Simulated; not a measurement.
# LaP: the structure under pressure, part 4 of 4

Aim: for LaP, follow the structure under pressure.

DFT PBE, scalar-relativistic, plane waves, PAW. The steps go on from the part before.

### Step 5. Relaxing cell and atoms: 35 GPa

Input file input.yaml:

```yaml
crystal:
  lattice:
    - [3.4881739767, 0.0, 0.0]
    - [0.0, 3.4881739767, 0.0]
    - [0.0, 0.0, 2.99982962]
  atoms:
    - { symbol: La, position: [0.0, 0.0, 0.0] }
    - { symbol: P, position: [0.5, 0.5, 0.5] }
scf:
  occupations: { method: gaussian, width: 0.05 }
output:
  forces: true
  stress: true
  eigenvalues: true
  write_density: true
  write_potential: true
  elf: true
  volumetric_format: npy
kpoints:
  mp_grid: { grid: [12, 12, 14] }
hamiltonian:
  xc: pbe
relax:
  f_tol: 0.005
  max_steps: 60
  cell: { stress_tol: 0.03, p_target: 35.0 }
```

Command:

```sh
dft run input.yaml --threads 4 --pin off --max-ram 8192MiB --backend cpu --events-out ev --progress --plain --runs-dir out
```

Standard output:

```text
Warning: RAYON_NUM_THREADS=4 ignored (pool sized by the plan → 4); use --threads N
Engine: dft, x86_64-unknown-linux-gnu
Pseudopotentials: kind: paw
Pseudopotential: La, paw, valence charge 11, recommended cutoff 420 eV (normal), La.paw
Pseudopotential: P, paw, valence charge 5, recommended cutoff 420 eV (normal), P.paw
Functional definition: PBE
  parameter kappa = 0.804
  parameter beta = 0.06672455060314922
  exchange = pbe_x(kappa = kappa, mu = beta*pi^2/3)
  correlation = pbe_c(beta = beta)
Crystal: 2 atoms, lattice volume = 36.500 Å³
Basis set: ecut = 420 eV, 695 PW (Γ), exchange–correlation on 48×48×48 points (8 copies of the dense FFT grid, shifted against one another)
Bands: 12, of which v1, the nominal top of the filled ones, is band 8 counted from 1 (7 counted from 0)
Symmetry: 16 space group operations
Space group: P4/mmm (ITA 123), of the structure as read, at distance tolerance 3.3e-5 Å
k-points: 224 of 2016
Non-local potential: La, projectors of the file, l = 0: 3, l = 1: 2, l = 2: 2, l = 3: 3
Non-local potential: P, projectors of the file, l = 0: 2, l = 1: 2, l = 2: 2
PAW form: soft (Blöchl's): semilocal exchange-correlation on the pseudo side does not see the compensation charge
PAW one-centre angular grid: La, 590 points (default); XC on 64 Gauss nodes
PAW one-centre angular grid: P, 110 points (default); XC on 64 Gauss nodes
Initial density: superposition of atomic densities (neutral atoms: chi_scale 0, normalization atom), corrected by the library's trained network
Initial wavefunctions: pseudopotential atomic-orbital guess
Functional: x = pbe(κ = 0.804, μ = 0.2195149727645171), c = pbe(β = 0.06672455060314922)
SCF iter   1: F=—  HF=-7007.231092 eV  |F-HF|=—  |Δ(HF+E_count)|=         —  Δρ=5.02e-3  dr2=7.56e-3  ethr=1.77e-3  ⟨swp⟩=5.0  Hψ=14850  notcnv=0
preconditioner: auto → none  [metal: Δε(μ)=0.050 eV  Ē_g=11.519 eV  σ=0.050 eV  W_gap=0.46  n_scr=6 (ndim 8)  ℏωp=23.0 eV  f_vac=0.000  D(μ)=0.56/eV (n_scr^D=0)  sad-step TF]
SCF iter   2: F=—  HF=-7007.230494 eV  |F-HF|=—  |Δ(HF+E_count)|=   5.99e-4  Δρ=3.07e-3  dr2=2.98e-3  ethr=4.72e-5  ⟨swp⟩=1.8  Hψ=5016  notcnv=0
SCF iter   3: F=—  HF=-7007.230571 eV  |F-HF|=—  |Δ(HF+E_count)|=   7.67e-5  Δρ=6.77e-4  dr2=3.68e-4  ethr=1.86e-5  ⟨swp⟩=3.0  Hψ=5194  notcnv=0
SCF iter   4: F=—  HF=-7007.230485 eV  |F-HF|=—  |Δ(HF+E_count)|=   8.55e-5  Δρ=2.75e-4  dr2=3.27e-5  ethr=2.30e-6  ⟨swp⟩=2.1  Hψ=3988  notcnv=0
SCF iter   5: F=—  HF=-7007.230504 eV  |F-HF|=—  |Δ(HF+E_count)|=   1.89e-5  Δρ=7.72e-5  dr2=1.18e-6  ethr=2.05e-7  ⟨swp⟩=2.1  Hψ=3529  notcnv=0
SCF iter   6: F=-7007.230505 eV  HF=-7007.230505 eV  |F-HF|=8.58e-10  |Δ(HF+E_count)|=   8.59e-7  Δρ=8.51e-6  dr2=1.89e-8  ethr=6.25e-10  ⟨swp⟩=7.0  Hψ=17310  notcnv=0
SCF 1 converged in 6 iterations: F = -7007.230505 eV  dr2 = 1.89e-8
relax step   1: F+E_penalty+E_count = -7007.23050484 eV  Δ(F+E_penalty+E_count) = +0.000e0 eV  max|allowed force component| = 2.071e-30 eV/Å  Δτ_max = 0.0000 Å  P = +32.476 GPa  Ω = 36.500 Å³  (6 SCF iters, dr2 threshold 1.00e-7 eV, accepted)
Crystal: 2 atoms, lattice volume = 34.563 Å³
Basis set: ecut = 420 eV, 685 PW (Γ), exchange–correlation on 48×48×48 points (8 copies of the dense FFT grid, shifted against one another)
Initial density: handed on by an earlier stage of this run
Initial wavefunctions: those handed on with the density
iter 1 solved again at ethr=1.26e-5 eV; its pass at ethr=3.10e-3 eV (dr2=2.01e-3 eV) is discarded
SCF iter   1: F=—  HF=-7006.773925 eV  |F-HF|=—  |Δ(HF+E_count)|=         —  Δρ=2.22e-3  dr2=1.91e-3  ethr=1.26e-5  ⟨swp⟩=1.4  Hψ=25230  notcnv=0
preconditioner: auto → none  [metal: Δε(μ)=0.025 eV  Ē_g=11.665 eV  σ=0.050 eV  W_gap=0.27  n_scr=6 (ndim 8)  ℏωp=23.6 eV  f_vac=0.000  D(μ)=0.76/eV (n_scr^D=4)]
SCF iter   2: F=—  HF=-7006.773049 eV  |F-HF|=—  |Δ(HF+E_count)|=   8.75e-4  Δρ=7.92e-4  dr2=1.29e-4  ethr=1.19e-5  ⟨swp⟩=2.5  Hψ=4412  notcnv=0
SCF iter   3: F=—  HF=-7006.772976 eV  |F-HF|=—  |Δ(HF+E_count)|=   7.31e-5  Δρ=2.93e-4  dr2=4.20e-5  ethr=8.08e-7  ⟨swp⟩=2.3  Hψ=4062  notcnv=0
SCF iter   4: F=—  HF=-7006.772961 eV  |F-HF|=—  |Δ(HF+E_count)|=   1.50e-5  Δρ=1.47e-4  dr2=1.11e-5  ethr=2.63e-7  ⟨swp⟩=2.3  Hψ=4180  notcnv=0
SCF iter   5: F=—  HF=-7006.772958 eV  |F-HF|=—  |Δ(HF+E_count)|=   3.20e-6  Δρ=3.37e-5  dr2=4.56e-7  ethr=6.96e-8  ⟨swp⟩=2.2  Hψ=3484  notcnv=0
SCF iter   6: F=-7006.772958 eV  HF=-7006.772958 eV  |F-HF|=1.86e-10  |Δ(HF+E_count)|=   6.64e-8  Δρ=3.86e-6  dr2=3.54e-9  ethr=1.25e-9  ⟨swp⟩=9.2  Hψ=20277  notcnv=0
SCF 2 converged in 6 iterations: F = -7006.772958 eV  dr2 = 3.54e-9
relax step   2: F+E_penalty+E_count = -7006.77295811 eV  Δ(F+E_penalty+E_count) = +4.575e-1 eV  max|allowed force component| = 1.129e-29 eV/Å  Δτ_max = 0.0000 Å  P = +43.659 GPa  Ω = 34.563 Å³  energy of the carried Pulay correction = +2.016e-4 eV  (6 SCF iters, dr2 threshold 2.00e-7 eV, rejected (line search))
Crystal: 2 atoms, lattice volume = 36.034 Å³
Basis set: ecut = 420 eV, 693 PW (Γ), exchange–correlation on 48×48×48 points (8 copies of the dense FFT grid, shifted against one another)
iter 1 solved again at ethr=4.20e-6 eV; its pass at ethr=3.10e-3 eV (dr2=6.72e-4 eV) is discarded
SCF iter   1: F=—  HF=-7007.133105 eV  |F-HF|=—  |Δ(HF+E_count)|=         —  Δρ=1.47e-3  dr2=7.48e-4  ethr=4.20e-6  ⟨swp⟩=2.2  Hψ=26283  notcnv=0
preconditioner: auto → none  [metal: Δε(μ)=0.045 eV  Ē_g=11.553 eV  σ=0.050 eV  W_gap=0.47  n_scr=6 (ndim 8)  ℏωp=23.1 eV  f_vac=0.000  D(μ)=0.56/eV (n_scr^D=0)]
SCF iter   2: F=—  HF=-7007.132743 eV  |F-HF|=—  |Δ(HF+E_count)|=   3.62e-4  Δρ=5.59e-4  dr2=7.66e-5  ethr=4.20e-6  ⟨swp⟩=2.3  Hψ=4494  notcnv=0
SCF iter   3: F=—  HF=-7007.132719 eV  |F-HF|=—  |Δ(HF+E_count)|=   2.42e-5  Δρ=3.48e-4  dr2=7.77e-5  ethr=4.79e-7  ⟨swp⟩=2.3  Hψ=4974  notcnv=0
SCF iter   4: F=—  HF=-7007.132696 eV  |F-HF|=—  |Δ(HF+E_count)|=   2.26e-5  Δρ=7.80e-5  dr2=1.34e-6  ethr=4.79e-7  ⟨swp⟩=2.1  Hψ=3652  notcnv=0
SCF iter   5: F=—  HF=-7007.132696 eV  |F-HF|=—  |Δ(HF+E_count)|=   3.04e-7  Δρ=1.27e-5  dr2=2.86e-8  ethr=8.39e-9  ⟨swp⟩=2.2  Hψ=4386  notcnv=0
SCF iter   6: F=—  HF=-7007.132696 eV  |F-HF|=—  |Δ(HF+E_count)|=   1.82e-8  Δρ=1.96e-6  dr2=7.48e-10  ethr=1.79e-10  ⟨swp⟩=2.6  Hψ=4524  notcnv=0
SCF iter   7: F=-7007.132696 eV  HF=-7007.132696 eV  |F-HF|=1.82e-12  |Δ(HF+E_count)|=  5.98e-10  Δρ=1.07e-7  dr2=3.65e-12  ethr=1.00e-12  ⟨swp⟩=4.7  Hψ=13604  notcnv=0
SCF 3 converged in 7 iterations: F = -7007.132696 eV  dr2 = 3.65e-12
relax step   3: F+E_penalty+E_count = -7007.13269645 eV  Δ(F+E_penalty+E_count) = +9.781e-2 eV  max|allowed force component| = 2.761e-30 eV/Å  Δτ_max = 0.0000 Å  P = +34.886 GPa  Ω = 36.034 Å³  energy of the carried Pulay correction = +4.667e-5 eV  (7 SCF iters, accepted)
Crystal: 2 atoms, lattice volume = 36.014 Å³
iter 1 solved again at ethr=4.99e-7 eV; its pass at ethr=3.10e-3 eV (dr2=7.98e-5 eV) is discarded
SCF iter   1: F=—  HF=-7007.128247 eV  |F-HF|=—  |Δ(HF+E_count)|=         —  Δρ=3.38e-4  dr2=8.35e-5  ethr=4.99e-7  ⟨swp⟩=2.6  Hψ=23609  notcnv=0
preconditioner: auto → none  [metal: Δε(μ)=0.034 eV  Ē_g=11.563 eV  σ=0.050 eV  W_gap=0.35  n_scr=6 (ndim 8)  ℏωp=23.2 eV  f_vac=0.000  D(μ)=0.55/eV (n_scr^D=0)]
SCF iter   2: F=—  HF=-7007.128249 eV  |F-HF|=—  |Δ(HF+E_count)|=   2.22e-6  Δρ=1.73e-4  dr2=2.09e-5  ethr=4.99e-7  ⟨swp⟩=2.1  Hψ=3849  notcnv=0
SCF iter   3: F=—  HF=-7007.128244 eV  |F-HF|=—  |Δ(HF+E_count)|=   5.50e-6  Δρ=5.69e-5  dr2=1.06e-6  ethr=1.31e-7  ⟨swp⟩=2.1  Hψ=3633  notcnv=0
SCF iter   4: F=-7007.128244 eV  HF=-7007.128244 eV  |F-HF|=6.76e-9  |Δ(HF+E_count)|=   1.28e-7  Δρ=2.08e-5  dr2=8.01e-8  ethr=6.87e-10  ⟨swp⟩=7.1  Hψ=17071  notcnv=0
SCF 4 converged in 4 iterations: F = -7007.128244 eV  dr2 = 8.01e-8
relax step   4: F+E_penalty+E_count = -7007.12824382 eV  Δ(F+E_penalty+E_count) = +4.453e-3 eV  max|allowed force component| = 1.578e-30 eV/Å  Δτ_max = 0.0000 Å  P = +35.026 GPa  Ω = 36.014 Å³  energy of the carried Pulay correction = +4.919e-5 eV  (4 SCF iters, dr2 threshold 1.10e-7 eV, accepted)
Crystal: 2 atoms, lattice volume = 36.017 Å³
iter 1 solved again at ethr=4.20e-8 eV; its pass at ethr=3.10e-3 eV (dr2=6.72e-6 eV) is discarded
SCF iter   1: F=—  HF=-7007.128942 eV  |F-HF|=—  |Δ(HF+E_count)|=         —  Δρ=9.50e-5  dr2=7.06e-6  ethr=4.20e-8  ⟨swp⟩=2.5  Hψ=23396  notcnv=0
preconditioner: auto → none  [metal: Δε(μ)=0.034 eV  Ē_g=11.561 eV  σ=0.050 eV  W_gap=0.36  n_scr=6 (ndim 8)  ℏωp=23.2 eV  f_vac=0.000  D(μ)=0.55/eV (n_scr^D=0)]
SCF iter   2: F=—  HF=-7007.128961 eV  |F-HF|=—  |Δ(HF+E_count)|=   1.86e-5  Δρ=4.86e-5  dr2=1.82e-6  ethr=4.20e-8  ⟨swp⟩=2.2  Hψ=3917  notcnv=0
SCF iter   3: F=—  HF=-7007.128961 eV  |F-HF|=—  |Δ(HF+E_count)|=   4.95e-7  Δρ=1.09e-5  dr2=5.63e-8  ethr=1.14e-8  ⟨swp⟩=2.1  Hψ=3634  notcnv=0
SCF iter   4: F=-7007.128961 eV  HF=-7007.128961 eV  |F-HF|=2.88e-10  |Δ(HF+E_count)|=   1.29e-8  Δρ=3.73e-6  dr2=2.80e-9  ethr=7.22e-11  ⟨swp⟩=7.8  Hψ=15813  notcnv=0
SCF 5 converged in 4 iterations: F = -7007.128961 eV  dr2 = 2.80e-9
relax step   5: F+E_penalty+E_count = -7007.12896052 eV  Δ(F+E_penalty+E_count) = -7.167e-4 eV  max|allowed force component| = 2.958e-31 eV/Å  Δτ_max = 0.0000 Å  P = +35.000 GPa  Ω = 36.017 Å³  energy of the carried Pulay correction = +4.873e-5 eV  (4 SCF iters, dr2 threshold 1.16e-8 eV, accepted)
Basis set: ecut = 420 eV, 693 PW (Γ), exchange–correlation on 48×48×40 points (8 copies of the dense FFT grid, shifted against one another)
Initial wavefunctions: pseudopotential atomic-orbital guess (no wavefunctions were taken with the density)
iter 1 solved again at ethr=3.40e-8 eV; its pass at ethr=3.10e-3 eV (dr2=5.44e-6 eV) is discarded
SCF iter   1: F=—  HF=-7007.128885 eV  |F-HF|=—  |Δ(HF+E_count)|=         —  Δρ=9.30e-6  dr2=5.41e-9  ethr=3.40e-8  ⟨swp⟩=3.0  Hψ=22689  notcnv=0
preconditioner: auto → none  [metal: Δε(μ)=0.035 eV  Ē_g=11.561 eV  σ=0.050 eV  W_gap=0.37  n_scr=6 (ndim 8)  ℏωp=23.2 eV  f_vac=0.000  D(μ)=0.55/eV (n_scr^D=0)]
SCF iter   2: F=—  HF=-7007.128915 eV  |F-HF|=—  |Δ(HF+E_count)|=   3.08e-5  Δρ=4.57e-6  dr2=1.57e-9  ethr=3.38e-11  ⟨swp⟩=2.6  Hψ=4834  notcnv=0
SCF iter   3: F=—  HF=-7007.128915 eV  |F-HF|=—  |Δ(HF+E_count)|=   4.37e-9  Δρ=1.47e-6  dr2=1.11e-9  ethr=9.81e-12  ⟨swp⟩=2.2  Hψ=4236  notcnv=0
SCF iter   4: F=—  HF=-7007.128915 eV  |F-HF|=—  |Δ(HF+E_count)|=  1.16e-10  Δρ=3.17e-7  dr2=5.74e-11  ethr=6.94e-12  ⟨swp⟩=2.1  Hψ=3666  notcnv=0
SCF iter   5: F=-7007.128915 eV  HF=-7007.128915 eV  |F-HF|=2.73e-12  |Δ(HF+E_count)|=  1.18e-11  Δρ=1.34e-7  dr2=3.79e-12  ethr=1.00e-12  ⟨swp⟩=4.6  Hψ=11910  notcnv=0
SCF 6 converged in 5 iterations: F = -7007.128915 eV  dr2 = 3.79e-12
relax step   6: F+E_penalty+E_count = -7007.12891537 eV  Δ(F+E_penalty+E_count) = +4.514e-5 eV  max|allowed force component| = 4.930e-32 eV/Å  Δτ_max = 0.0000 Å  P = +34.999 GPa  Ω = 36.017 Å³  stress off target by 2.99e-3 GPa  SCF on the basis re-selected at this cell (its energy is not comparable with the rows above)  (5 SCF iters)
basis re-selected at this cell: Δ(F+E_penalty+E_count) = +4.514e-5 eV, ΔP = -0.001 GPa vs the last step (what re-selecting the basis moved, of the pressure what is left beyond the Pulay correction that the steps carried, after the strain that the cell walked since its last selection, with what the two solves' SCF thresholds leave and, on support functions, any second-order correction that the steps lacked; it is no measure of the basis error at this ecutwfc). The dense FFT grid was sized anew with the basis: this SCF ran on 24×24×20 points, the steps before it on 24×24×24, so part of this shift can come from that change (see relax.cell in the input reference). This SCF's stress stands 2.99e-3 GPa from its target on what of the cell is left free (relax.cell.stress_tol is 3.00e-2 GPa) and its largest allowed force component is 4.93e-32 eV/Å (relax.f_tol is 5.00e-3 eV/Å): within both
SCF converged after 5 iterations
Free energy (F): -7007.128915 eV
Harris-Foulkes:  -7007.128915 eV  (|F-HF|=2.73e-12)
Internal energy: -7007.128227 eV  (E = F + TS)
E sigma→0 (E₀):  -7007.128571 eV
Entropy (-TS):   -0.000688 eV (-0.344 meV/atom)
Fermi energy:    16.250489 eV
--- Per-component energies (eV) ---
  E_band       = 63.729892
  E_kinetic    = 277.685013
  E_local      = -202.073409  (includes V_loc(G=0)·N_el)
  E_nonlocal   = 132.061299
  E_hartree    = 72.712708
  E_xc         = -207.182985
  E_vxc        = -216.944821  (∫ρ·V_xc dr)
  E_paw        = -5987.408472  (= ΣΔE_a)
  E_vpaw       = -72.423616  (= ΣTr[D̂ρ^β])
  E_aug_tail   = 0.000003  (compensation charges beyond the density's cutoff)
  E_ewald      = -1092.922385
  E_smearing   = -0.000688  (= −TS)
  E_closure    = -0.000000  (closes the sum)
  Σ components = -7007.128915   (vs F -7007.128915, Δ=0.00e0)
--- Forces (eV/Å), atoms counted from 1 ---
  atom   1  La    -0.00000000     0.00000000     0.00000000
  atom   2  P      0.00000000     0.00000000     0.00000000
  max |Σ_I F_I| component: 9.86e-32 eV/Å
--- Stress (GPa, compression-positive) ---
       35.000409       0.000000       0.000000
        0.000000      35.000409       0.000000
        0.000000       0.000000      34.997013
  P = ⅓ Tr σ = 34.9993 GPa (349.993 kbar)
--- Band table (eV; the first three rows and the last of 224) ---
  k-point 0: bands = ["-16.2064", "0.5617", "0.5617", "2.0646", "4.6762", "13.9965", "14.6691", "15.8672", "15.8672", "17.8098", "18.8632", "18.8632"]
  k-point 1: bands = ["-16.1737", "0.5931", "0.5931", "1.7127", "4.8574", "14.0648", "14.9278", "15.8095", "15.8095", "17.5156", "18.8440", "18.8440"]
  k-point 2: bands = ["-16.0801", "0.6828", "0.6828", "0.8917", "5.2590", "14.2680", "15.1776", "15.6183", "15.6183", "17.2208", "18.8033", "18.8033"]
  k-point 223: bands = ["-15.1320", "-1.5427", "0.0364", "0.0364", "7.6204", "10.2927", "10.5265", "10.5265", "19.0518", "19.3664", "19.3664", "19.5649"]
--- Relaxed structure (5 steps of the walk, 4 accepted, 1 SCFs on fresh bases) ---
  F+E_penalty+E_count = -7007.12891537 eV   max|allowed force component| = 4.930e-32 eV/Å   (the final SCF, on the basis selected at the relaxed cell)
  cell:  # Å, volume = 36.0171 Å³
    - [3.4760789521946087, -3.164421752543149e-35, 0.0]
    - [-3.164421752543149e-35, 3.4760789521946087, 0.0]
    - [0.0, 0.0, 2.980777057791173]
  atoms:
    - { symbol: La, position: [0.0, 0.0, 0.0] }
    - { symbol: P, position: [0.5, 0.5, 0.5] }
```

Wall time 31 s (4 threads of Intel Xeon Platinum 8488C (Sapphire Rapids), shared host); peak memory 0.57 GiB.

Step by step:

| step | energy from step 1 (eV/cell) | largest force component (eV/Å) | pressure (GPa) | volume (Å³) |
| --- | --- | --- | --- | --- |
| 1 | 0.0000 | 0.0000 | 32.48 | 36.50 |
| 2 | 0.4575 | 0.0000 | 43.66 | 34.56 |
| 3 | 0.0978 | 0.0000 | 34.89 | 36.03 |
| 4 | 0.1023 | 0.0000 | 35.03 | 36.01 |
| 5 | 0.1015 | 0.0000 | 35.00 | 36.02 |
| 6 | 0.1016 | 0.0000 | 35.00 | 36.02 |

Step 1 is the start. Step 6 repeats the geometry before it on a plane-wave basis chosen anew for that cell, so its energy need not be comparable with the rows above. Step 2 was tried and not accepted.

«Before» is this run's own start.

|  | before | after | change |
| --- | --- | --- | --- |
| a (Å) | 3.488 | 3.476 | -0.3 % |
| b (Å) | 3.488 | 3.476 | -0.3 % |
| c (Å) | 3.000 | 2.981 | -0.6 % |
| volume (Å³/atom) | 18.25 | 18.01 | -1.3 % |
| shortest distance (Å) | 2.887 | 2.875 | -0.4 % |
| space group (0.01 Å) | P4/mmm | P4/mmm | same |

Forces and stress were held to the start's 16 operations: a distortion of lower symmetry was not tested.

### Step 6. Summary of results

What follows sums up all 4 parts.

```
step  volume (Å³/atom)  pressure (GPa)  energy above the lowest (meV/atom)  gap on the mesh (eV)  time
   2             19.05            25.0                                 0.0                  0.00  52 s
   3             19.05            25.0                                 0.1                  0.00  30 s
   4             18.01            35.0                               194.1                  0.00  48 s
   5             18.01            35.0                               194.0                  0.00  31 s
```

What this shows: From 25 to 35 GPa the volume falls by 5.5 %; both ends are metals on the mesh. The space group stays P4/mmm, which the runs' symmetry holds. Spin-orbit coupling is left out for La.
